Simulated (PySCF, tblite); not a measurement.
# C₉H₆OS: diradical character

Aim: compute the diradical character of C₉H₆OS (`C#Cc1coc2c(C)csc12`).

Computed with tblite 0.8.0 and PySCF 2.14.0 and routines of our own; the level stands in each step. Atoms count from 0.

### 1 The starting structure

17 atoms, charge 0, high-spin multiplicity 1; geometry from: distance geometry.

### 2 Relaxing the molecule with GFN2-xTB, multiplicity 1

The job: settings as JSON, then the geometry in Å.

```
{"job": {"kind": "relax", "method": "GFN2-xTB"}, "charge": 0, "multiplicity": 1}
C      4.347900     0.054400     0.120200
C      3.168600    -0.193500     0.169800
C      1.773700    -0.481100     0.251700
C      1.143700    -1.595300     0.701000
O     -0.129300    -1.424900     0.594300
C     -0.449500    -0.226100     0.083100
C     -1.573500     0.461400    -0.236100
C     -2.970100    -0.104200    -0.040700
C     -1.399500     1.710800    -0.754700
S      0.470500     2.001400    -0.824600
C      0.735700     0.377600    -0.136900
H      5.395900     0.262900     0.086700
H      1.610000    -2.489400     1.088600
H     -2.935400    -1.184700    -0.303400
H     -3.329100     0.036600     0.989800
H     -3.654700     0.397100    -0.724600
H     -2.204800     2.397100    -1.064300
```

The run is started by

```sh
$ OMP_NUM_THREADS=1 python exch_run.py task.json out
```

This one command runs all jobs of the session in turn.

What it wrote:

```text
step      E/eV     max force
  0    -803.55676    4.422
  1    -803.88679    8.908
  2    -803.91888    6.568
  3    -804.26880    1.376
  4    -804.32274    0.864
  5    -804.36886    1.041
  6    -804.39568    0.432
  7    -804.40433    0.337
  8    -804.41256    0.309
  9    -804.41779    0.294
 10    -804.42246    0.160
 11    -804.42556    0.131
 12    -804.42750    0.119
 13    -804.42844    0.092
 14    -804.42889    0.051
 15    -804.42914    0.042
 16    -804.42935    0.035
 17    -804.42958    0.036
 18    -804.42976    0.040
 19    -804.42990    0.034
 20    -804.43003    0.030
 21    -804.43017    0.031
 22    -804.43033    0.034
 23    -804.43048    0.029
 24    -804.43062    0.025
 25    -804.43077    0.036
 26    -804.43092    0.034
 27    -804.43106    0.027
 28    -804.43115    0.023
 29    -804.43121    0.020
```

Relaxation path:

```csv
step,energy from step 0 (eV),largest force (eV/Å)
0,0.0000,4.4216
1,-0.3300,8.9079
2,-0.3621,6.5676
3,-0.7120,1.3761
4,-0.7660,0.8635
5,-0.8121,1.0415
6,-0.8389,0.4321
7,-0.8476,0.3368
8,-0.8558,0.3091
9,-0.8610,0.2936
10,-0.8657,0.1605
11,-0.8688,0.1308
12,-0.8707,0.1186
13,-0.8717,0.0924
14,-0.8721,0.0513
15,-0.8724,0.0423
16,-0.8726,0.0351
17,-0.8728,0.0361
18,-0.8730,0.0402
19,-0.8731,0.0341
20,-0.8733,0.0300
21,-0.8734,0.0314
22,-0.8736,0.0337
23,-0.8737,0.0291
24,-0.8739,0.0252
25,-0.8740,0.0365
26,-0.8742,0.0337
27,-0.8743,0.0270
28,-0.8744,0.0229
29,-0.8744,0.0198
```

Distances of close pairs at the start and the end, largest changes first:

```csv
bond,before (Å),after (Å),change (Å)
C8–S9,1.894,1.739,-0.155
C3–O4,1.289,1.352,+0.063
C5–C6,1.356,1.418,+0.062
S9–C10,1.783,1.721,-0.062
C5–C10,1.348,1.388,+0.040
C8–H16,1.102,1.072,-0.030
C6–C7,1.519,1.492,-0.028
C7–H13,1.113,1.088,-0.025
```

The next job starts from the end point, and lists it.

### 3 Optimising the geometry at PBE0-D3(BJ)/def2-SVP, multiplicity 1

The job: settings as JSON, then the geometry in Å.

```
{"job": {"kind": "geom", "xc": "PBE0", "basis": "def2-SVP", "d3": "d3bj", "grid": 1, "mult": 1}, "charge": 0, "multiplicity": 1}
C      4.352483     0.067789     0.113229
C      3.177647    -0.166485     0.181901
C      1.797544    -0.420568     0.242061
C      1.178271    -1.561907     0.687550
O     -0.168942    -1.485265     0.605822
C     -0.444303    -0.267190     0.097517
C     -1.632195     0.427935    -0.242014
C     -3.011471    -0.108202    -0.054514
C     -1.307800     1.652103    -0.740791
S      0.396743     1.989775    -0.810063
C      0.727549     0.435362    -0.148345
H      5.381101     0.261321     0.058590
H      1.598889    -2.469023     1.073669
H     -3.033575    -1.171255    -0.285143
H     -3.322776     0.018114     0.982724
H     -3.717005     0.415579    -0.694108
H     -1.986055     2.406077    -1.088006
```

What it wrote:

```text
step   0  E = -818.84798739  max force = 0.021435
step   1  E = -818.85042640  max force = 0.004412
step   2  E = -818.85054669  max force = 0.002827
step   3  E = -818.85061609  max force = 0.000982
step   4  E = -818.85064682  max force = 0.000587
step   5  E = -818.85069718  max force = 0.001282
step   6  E = -818.85085858  max force = 0.003669
step   7  E = -818.85091076  max force = 0.001687
step   8  E = -818.85093598  max force = 0.000520
step   9  E = -818.85093832  max force = 0.000290
optimisation converged
```

Run time: 1.7 min. Hardware: 1 thread of AMD EPYC 9R45, shared host; peak memory 0.78 GiB.

Relaxation path:

```csv
step,energy from step 0 (eV),largest force component (eV/Å)
0,0.0000,1.1022
1,-0.0664,0.2269
2,-0.0696,0.1454
3,-0.0715,0.0505
4,-0.0724,0.0302
5,-0.0737,0.0659
6,-0.0781,0.1887
7,-0.0795,0.0867
8,-0.0802,0.0267
9,-0.0803,0.0149
```

Distances of close pairs at the start and the end, largest changes first:

```csv
bond,before (Å),after (Å),change (Å)
C0–H11,1.048,1.074,+0.026
C8–H16,1.072,1.090,+0.018
C3–H12,1.072,1.086,+0.015
C7–H13,1.088,1.101,+0.013
C1–C2,1.405,1.418,+0.013
C6–C8,1.361,1.374,+0.013
C0–C1,1.200,1.213,+0.013
C2–C10,1.425,1.437,+0.013
```

The final coordinates are the input of the step that follows.

```csv
at the end point,value
point group (found at 0.08 Å tolerance),Cs
dipole moment (D),n/a
```

### 4 Geometry optimisation at PBE0-D3(BJ)/def2-SVP, multiplicity 3

The job: settings as JSON, then the geometry in Å.

```
{"job": {"kind": "geom", "xc": "PBE0", "basis": "def2-SVP", "d3": "d3bj", "grid": 1, "mult": 3, "from_first": true}, "charge": 0, "multiplicity": 3}
C      4.397801     0.022196     0.125579
C      3.204882    -0.189530     0.183628
C      1.806744    -0.416498     0.245742
C      1.168919    -1.534393     0.738393
O     -0.175333    -1.435384     0.652389
C     -0.435732    -0.233544     0.093326
C     -1.643337     0.434514    -0.249284
C     -3.021322    -0.101731    -0.047643
C     -1.310816     1.651046    -0.795231
S      0.397680     1.969163    -0.888832
C      0.734644     0.441039    -0.179672
H      5.454356     0.208441     0.071173
H      1.565174    -2.449936     1.168770
H     -3.162246    -1.046101    -0.596820
H     -3.211147    -0.314554     1.016234
H     -3.779408     0.612767    -0.394820
H     -2.004752     2.406664    -1.162853
```

What it wrote:

```text
step   0  E = -818.72985896  max force = 0.105714
step   1  E = -818.74735710  max force = 0.017810
step   2  E = -818.74808203  max force = 0.008155
step   3  E = -818.74845489  max force = 0.003247
step   4  E = -818.74848840  max force = 0.001375
step   5  E = -818.74851076  max force = 0.000577
step   6  E = -818.74851452  max force = 0.000331
optimisation converged
```

It took 2.1 min on 1 thread of AMD EPYC 9R45, shared host; peak memory 0.8 GiB.

Along the way:

```csv
step,energy from step 0 (eV),largest force component (eV/Å)
0,0.0000,5.4360
1,-0.4761,0.9158
2,-0.4959,0.4193
3,-0.5060,0.1670
4,-0.5069,0.0707
5,-0.5075,0.0297
6,-0.5076,0.0170
```

Distances of close pairs at the start and the end, largest changes first:

```csv
bond,before (Å),after (Å),change (Å)
C2–C3,1.378,1.514,+0.135
C2–C10,1.437,1.388,-0.049
C3–O4,1.351,1.386,+0.035
C5–C6,1.422,1.389,-0.033
C1–C2,1.418,1.385,-0.033
C5–C10,1.378,1.410,+0.032
C6–C8,1.374,1.405,+0.031
O4–C5,1.351,1.366,+0.015
```

The end geometry:

```csv
atom,x (Å),y (Å),z (Å)
C0,4.3982,0.0444,0.1081
C1,3.1862,-0.1340,0.1568
C2,1.8200,-0.3539,0.2205
C3,1.1411,-1.5898,0.7705
O4,-0.2360,-1.4674,0.6715
C5,-0.4514,-0.2445,0.1021
C6,-1.6238,0.4173,-0.2398
C7,-3.0106,-0.1017,-0.0473
C8,-1.2909,1.6613,-0.8011
S9,0.4172,1.9766,-0.8937
C10,0.7511,0.4386,-0.1750
H11,5.4591,0.2046,0.0625
H12,1.5438,-2.5030,1.1941
H13,-3.1584,-1.0441,-0.5973
H14,-3.2093,-0.3121,1.0151
H15,-3.7590,0.6207,-0.3991
H16,-1.9910,2.4113,-1.1677
```

```csv
at the end point,value
point group (found at 0.08 Å tolerance),Cs
dipole moment (D),n/a
⟨S²⟩,2.046
```

### 5 Diradical character (C₉H₆OS (triplet)): CASSCF and SC-NEVPT2/def2-SVP (4,4), geometry of multiplicity 1

The job, as its differences from that of step 4:

```diff
@@ -1,2 +1,2 @@
-{"job": {"kind": "geom", "xc": "PBE0", "basis": "def2-SVP", "d3": "d3bj", "grid": 1, "mult": 3, "from_first": true}, "charge": 0, "multiplicity": 3}
+{"job": {"kind": "cas", "basis": "def2-SVP", "active": "natural", "max": 4}, "charge": 0, "high_spin_multiplicity": 3}
 C      4.397801     0.022196     0.125579
```

Level: CASSCF and SC-NEVPT2/def2-SVP spin states, gas phase.

What it wrote:

```text
start orbitals: natural orbitals of the high-spin HF determinant (converged)
active space: 4 electrons in 4 orbitals, 40 closed; orbitals optimised for multiplicities 3 1
macro   0  E = -816.1017482046  dE =  0.000e+00  |g| = 1.751e-01
macro   1  E = -816.1108388318  dE = -9.091e-03  |g| = 7.436e-02
macro   2  E = -816.1145469589  dE = -3.708e-03  |g| = 7.157e-02
macro   3  E = -816.1162377909  dE = -1.691e-03  |g| = 4.039e-02
macro   4  E = -816.1180529620  dE = -1.815e-03  |g| = 3.002e-02
macro   5  E = -816.1183500061  dE = -2.970e-04  |g| = 1.819e-02
macro   6  E = -816.1184391562  dE = -8.915e-05  |g| = 9.434e-03
macro   7  E = -816.1184836812  dE = -4.453e-05  |g| = 9.092e-03
macro   8  E = -816.1185502864  dE = -6.661e-05  |g| = 1.260e-02
macro   9  E = -816.1187179026  dE = -1.676e-04  |g| = 3.925e-02
macro  10  E = -816.1189884134  dE = -2.705e-04  |g| = 2.890e-02
macro  11  E = -816.1198789876  dE = -8.906e-04  |g| = 2.998e-02
macro  12  E = -816.1199884801  dE = -1.095e-04  |g| = 3.758e-02
macro  13  E = -816.1202539702  dE = -2.655e-04  |g| = 2.352e-02
macro  14  E = -816.1204077314  dE = -1.538e-04  |g| = 1.474e-02
macro  15  E = -816.1204890075  dE = -8.128e-05  |g| = 7.794e-03
macro  16  E = -816.1205100825  dE = -2.108e-05  |g| = 3.703e-03
macro  17  E = -816.1205169475  dE = -6.865e-06  |g| = 1.658e-03
macro  18  E = -816.1205270821  dE = -1.013e-05  |g| = 2.442e-03
macro  19  E = -816.1205303543  dE = -3.272e-06  |g| = 2.031e-03
macro  20  E = -816.1205317206  dE = -1.366e-06  |g| = 7.692e-04
macro  21  E = -816.1205319585  dE = -2.379e-07  |g| = 4.823e-04
macro  22  E = -816.1205320246  dE = -6.608e-08  |g| = 2.605e-04
CASSCF converged, mean energy = -816.1205320246
2S+1 = 3  root 0  E(CAS) = -816.05355856  E(NEVPT2) = -817.47134875  occupations 1.890 1.048 0.953 0.109
2S+1 = 3  root 1  E(CAS) = -815.98395700  E(NEVPT2) = -817.41465845  occupations 1.593 1.318 0.683 0.406
2S+1 = 1  root 0  E(CAS) = -816.18750549  E(NEVPT2) = -817.61909758  occupations 1.950 1.904 0.093 0.053
2S+1 = 1  root 1  E(CAS) = -815.93806953  E(NEVPT2) = -817.38126335  occupations 1.626 1.133 0.889 0.352
2S+1 = 1  root 2  E(CAS) = -815.87988131  E(NEVPT2) = -817.41204007  occupations 1.967 1.114 0.873 0.046
D(spin-spin) = -0.1503 cm-1, E/D = 0.197
D(spin-orbit) = 0.0000 cm-1, D(total) = -0.1503 cm-1, E/D = 0.197
```

Wall time 21 s (1 thread of AMD EPYC 9R45, shared host); peak memory 0.67 GiB.

In short:

```csv
quantity,value
low less high spin (NEVPT2),-92.7 kcal/mol
diradical index y0,0.09
zero-field D,-0.150 cm⁻¹
```

Mulliken spin populations of the high-spin state:

C0 0.06; C1 0.01; C2 0.38; C3 0.86; O4 0.08; C5 0.44; C6 0.01; C7 0.00; C8 0.15; S9 0.01; C10 -0.01; H11 0.00; H12 0.01; H13 0.00; H14 0.00; H15 0.00; H16 0.00

### 6 Diradical character (C9H6OS (triplet)): CASSCF and SC-NEVPT2/def2-SVP (8,8), geometry of multiplicity 1

The job, as its differences from that of step 5:

```diff
@@ -1,2 +1,2 @@
-{"job": {"kind": "cas", "basis": "def2-SVP", "active": "natural", "max": 4}, "charge": 0, "high_spin_multiplicity": 3}
+{"job": {"kind": "cas", "basis": "def2-SVP", "active": "natural", "max": 8}, "charge": 0, "high_spin_multiplicity": 3}
 C      4.397801     0.022196     0.125579
```

With the program's defaults for keys left out, this is: CASSCF and SC-NEVPT2/def2-SVP spin states, gas phase.

What it wrote:

```text
start orbitals: natural orbitals of the high-spin HF determinant (converged)
active space: 8 electrons in 8 orbitals, 38 closed; orbitals optimised for multiplicities 3 1
macro   0  E = -816.1750209676  dE =  0.000e+00  |g| = 1.586e-01
macro   1  E = -816.1802755258  dE = -5.255e-03  |g| = 5.766e-02
macro   2  E = -816.1810270469  dE = -7.515e-04  |g| = 2.933e-02
macro   3  E = -816.1811175130  dE = -9.047e-05  |g| = 9.995e-03
macro   4  E = -816.1811336330  dE = -1.612e-05  |g| = 3.180e-03
macro   5  E = -816.1811361035  dE = -2.471e-06  |g| = 1.146e-03
macro   6  E = -816.1811363982  dE = -2.947e-07  |g| = 4.866e-04
macro   7  E = -816.1811364375  dE = -3.925e-08  |g| = 1.189e-04
CASSCF converged, mean energy = -816.1811364375
2S+1 = 3  root 0  E(CAS) = -816.12068778  E(NEVPT2) = -817.48455437  occupations 1.943 1.912 1.815 1.125 0.877 0.189 0.087 0.053
2S+1 = 3  root 1  E(CAS) = -816.07887127  occupations 1.923 1.911 1.518 1.421 0.569 0.497 0.088 0.074
2S+1 = 1  root 0  E(CAS) = -816.24158510  E(NEVPT2) = -817.61804818  occupations 1.953 1.942 1.921 1.878 0.120 0.085 0.057 0.045
2S+1 = 1  root 1  E(CAS) = -816.02017598  occupations 1.943 1.876 1.604 1.112 0.862 0.440 0.109 0.054
2S+1 = 1  root 2  E(CAS) = -815.98686577  occupations 1.939 1.845 1.553 1.195 0.858 0.348 0.208 0.054
D(spin-spin) = 0.1101 cm-1, E/D = 0.306
D(spin-orbit) = 0.0000 cm-1, D(total) = 0.1101 cm-1, E/D = 0.306
```

It took 8.2 s on 1 thread of AMD EPYC 9R45, shared host; peak memory 0.59 GiB.

From this job:

```csv
quantity,value
low less high spin (NEVPT2),-83.8 kcal/mol
diradical index y0,0.12
zero-field D,0.110 cm⁻¹
```

### 7 Diradical character (C9H6OS (triplet)): CASSCF and SC-NEVPT2/def2-SVP (2,2), geometry of multiplicity 1

The job, as its differences from that of step 6:

```diff
@@ -1,2 +1,2 @@
-{"job": {"kind": "cas", "basis": "def2-SVP", "active": "natural", "max": 8}, "charge": 0, "high_spin_multiplicity": 3}
+{"job": {"kind": "cas", "basis": "def2-SVP", "active": "magnetic"}, "charge": 0, "high_spin_multiplicity": 3}
 C      4.397801     0.022196     0.125579
```

With the program's defaults for keys left out, this is: CASSCF and SC-NEVPT2/def2-SVP spin states, gas phase.

What it wrote:

```text
start orbitals: natural orbitals of the high-spin HF determinant (converged)
active space: 2 electrons in 2 orbitals, 41 closed; orbitals optimised for multiplicities 3 1
macro   0  E = -816.0814180104  dE =  0.000e+00  |g| = 2.007e-01
macro   1  E = -816.0913633002  dE = -9.945e-03  |g| = 8.256e-02
macro   2  E = -816.0935343511  dE = -2.171e-03  |g| = 4.892e-02
macro   3  E = -816.0941797271  dE = -6.454e-04  |g| = 2.500e-02
macro   4  E = -816.0948508568  dE = -6.711e-04  |g| = 2.786e-02
macro   5  E = -816.0951486960  dE = -2.978e-04  |g| = 1.801e-02
macro   6  E = -816.0952676602  dE = -1.190e-04  |g| = 1.014e-02
macro   7  E = -816.0953246170  dE = -5.696e-05  |g| = 9.423e-03
macro   8  E = -816.0953402971  dE = -1.568e-05  |g| = 4.632e-03
macro   9  E = -816.0953446828  dE = -4.386e-06  |g| = 1.530e-03
macro  10  E = -816.0953453400  dE = -6.571e-07  |g| = 9.788e-04
macro  11  E = -816.0953454719  dE = -1.319e-07  |g| = 4.092e-04
macro  12  E = -816.0953455036  dE = -3.167e-08  |g| = 1.582e-04
CASSCF converged, mean energy = -816.0953455036
2S+1 = 3  root 0  E(CAS) = -816.02534149  E(NEVPT2) = -817.47371420  occupations 1.000 1.000
2S+1 = 1  root 0  E(CAS) = -816.16534952  E(NEVPT2) = -817.62424103  occupations 1.921 0.079
2S+1 = 1  root 1  E(CAS) = -815.83907470  E(NEVPT2) = -817.40739512  occupations 1.206 0.794
2S+1 = 1  root 2  E(CAS) = -815.67738333  E(NEVPT2) = -817.26779795  occupations 1.930 0.070
D(spin-spin) = -0.2402 cm-1, E/D = 0.022
D(spin-orbit) = 0.0000 cm-1, D(total) = -0.2402 cm-1, E/D = 0.022
```

Wall time 9.2 s (1 thread of AMD EPYC 9R45, shared host); peak memory 0.59 GiB.

Key values:

```csv
quantity,value
low less high spin (NEVPT2),-94.5 kcal/mol
diradical index y0,0.08
zero-field D,-0.240 cm⁻¹
```

### 8 Diradical character (C9H6OS (triplet)): LC-wPBE/def2-SVP, geometry of multiplicity 1

The job, as its differences from that of step 7:

```diff
@@ -1,2 +1,2 @@
-{"job": {"kind": "cas", "basis": "def2-SVP", "active": "magnetic"}, "charge": 0, "high_spin_multiplicity": 3}
+{"job": {"kind": "bs", "xc": "LC-wPBE", "basis": "def2-SVP", "rks": true, "grid": 1}, "charge": 0, "high_spin_multiplicity": 3}
 C      4.397801     0.022196     0.125579
```

With the program's defaults for keys left out, this is: LC-wPBE/def2-SVP high-spin, broken-symmetry and restricted single points, gas phase.

What it wrote:

```text
high-spin state, multiplicity 3
final grid: 72952 points
cycle   1  E = -818.9035943197  dE = -4.897e-02  |g| = 7.564e-02  |ddm| = 7.962e-01
cycle   2  E = -818.9090172404  dE = -5.423e-03  |g| = 4.870e-02  |ddm| = 1.727e-01
cycle   3  E = -818.9111134711  dE = -2.096e-03  |g| = 2.726e-02  |ddm| = 7.228e-02
cycle   4  E = -818.9127620638  dE = -1.649e-03  |g| = 1.663e-02  |ddm| = 7.216e-02
cycle   5  E = -818.9137111918  dE = -9.491e-04  |g| = 8.799e-03  |ddm| = 6.505e-02
cycle   6  E = -818.9140522623  dE = -3.411e-04  |g| = 5.070e-03  |ddm| = 4.772e-02
cycle   7  E = -818.9141174199  dE = -6.516e-05  |g| = 2.329e-03  |ddm| = 1.904e-02
cycle   8  E = -818.9141352474  dE = -1.783e-05  |g| = 1.468e-03  |ddm| = 8.816e-03
cycle   9  E = -818.9141432698  dE = -8.022e-06  |g| = 7.372e-04  |ddm| = 6.249e-03
cycle  10  E = -818.9141455864  dE = -2.317e-06  |g| = 4.536e-04  |ddm| = 3.615e-03
cycle  11  E = -818.9141461653  dE = -5.789e-07  |g| = 2.425e-04  |ddm| = 1.620e-03
cycle  12  E = -818.9141464297  dE = -2.643e-07  |g| = 1.265e-04  |ddm| = 1.325e-03
cycle  13  E = -818.9141464684  dE = -3.876e-08  |g| = 7.717e-05  |ddm| = 4.403e-04
cycle  14  E = -818.9141464835  dE = -1.509e-08  |g| = 4.169e-05  |ddm| = 2.956e-04
cycle  15  E = -818.9141464872  dE = -3.675e-09  |g| = 2.593e-05  |ddm| = 1.257e-04
converged SCF energy = -818.9141464872

broken-symmetry state, M_S = 0, start: spins of the second site flipped
final grid: 72952 points
cycle   1  E = -818.9900596031  dE = -8.863e-02  |g| = 9.031e-02  |ddm| = 5.320e-01
cycle   2  E = -819.0164191768  dE = -2.636e-02  |g| = 5.735e-02  |ddm| = 2.764e-01
cycle   3  E = -819.0265419454  dE = -1.012e-02  |g| = 4.838e-02  |ddm| = 1.675e-01
cycle   4  E = -819.0341110018  dE = -7.569e-03  |g| = 2.427e-02  |ddm| = 1.985e-01
cycle   5  E = -819.0359197690  dE = -1.809e-03  |g| = 1.829e-02  |ddm| = 7.080e-02
cycle   6  E = -819.0378896303  dE = -1.970e-03  |g| = 1.183e-02  |ddm| = 1.068e-01
cycle   7  E = -819.0388429152  dE = -9.533e-04  |g| = 9.198e-03  |ddm| = 8.060e-02
cycle   8  E = -819.0392011624  dE = -3.582e-04  |g| = 5.283e-03  |ddm| = 4.305e-02
cycle   9  E = -819.0394558035  dE = -2.546e-04  |g| = 3.438e-03  |ddm| = 4.841e-02
cycle  10  E = -819.0395461997  dE = -9.040e-05  |g| = 2.298e-03  |ddm| = 2.870e-02
cycle  11  E = -819.0395856770  dE = -3.948e-05  |g| = 1.245e-03  |ddm| = 2.333e-02
cycle  12  E = -819.0395933045  dE = -7.627e-06  |g| = 6.700e-04  |ddm| = 8.822e-03
cycle  13  E = -819.0395952275  dE = -1.923e-06  |g| = 4.219e-04  |ddm| = 3.778e-03
cycle  14  E = -819.0395957735  dE = -5.460e-07  |g| = 2.581e-04  |ddm| = 1.573e-03
cycle  15  E = -819.0395959584  dE = -1.849e-07  |g| = 1.514e-04  |ddm| = 1.123e-03
cycle  16  E = -819.0395960103  dE = -5.183e-08  |g| = 9.003e-05  |ddm| = 5.907e-04
cycle  17  E = -819.0395960288  dE = -1.851e-08  |g| = 5.366e-05  |ddm| = 3.265e-04
cycle  18  E = -819.0395960338  dE = -4.975e-09  |g| = 3.264e-05  |ddm| = 1.268e-04
converged SCF energy = -819.0395960338

<S^2> high spin = 2.1129, broken symmetry = 0.0000
E(HS) - E(BS) = 27532.99 cm-1
J_noodleman = -27532.99 cm-1
J_unprojected = -13766.50 cm-1
J_yamaguchi = -13030.96 cm-1

restricted closed-shell singlet
final grid: 72952 points
cycle   1  E = -819.0318453392  dE = -1.258e-02  |g| = 1.617e-01  |ddm| = 4.103e-01
cycle   2  E = -819.0339379057  dE = -2.093e-03  |g| = 1.433e-01  |ddm| = 3.369e-01
cycle   3  E = -819.0393333580  dE = -5.395e-03  |g| = 1.846e-02  |ddm| = 1.551e-01
cycle   4  E = -819.0395247660  dE = -1.914e-04  |g| = 1.230e-02  |ddm| = 4.479e-02
cycle   5  E = -819.0395896372  dE = -6.487e-05  |g| = 2.845e-03  |ddm| = 2.449e-02
cycle   6  E = -819.0395941337  dE = -4.496e-06  |g| = 1.573e-03  |ddm| = 5.513e-03
cycle   7  E = -819.0395957792  dE = -1.646e-06  |g| = 6.198e-04  |ddm| = 4.045e-03
cycle   8  E = -819.0395960051  dE = -2.259e-07  |g| = 2.437e-04  |ddm| = 1.404e-03
cycle   9  E = -819.0395960341  dE = -2.902e-08  |g| = 8.022e-05  |ddm| = 4.714e-04
cycle  10  E = -819.0395960389  dE = -4.777e-09  |g| = 3.346e-05  |ddm| = 1.827e-04
converged SCF energy = -819.0395960389
```

Wall time 65 s (1 thread of AMD EPYC 9R45, shared host); peak memory 0.88 GiB.

The broken-symmetry state collapsed to a closed shell, so its J has no meaning.

Key values:

```csv
quantity,value
closed shell less high spin,-78.7 kcal/mol
```

(Continued in part 2 of 2.)
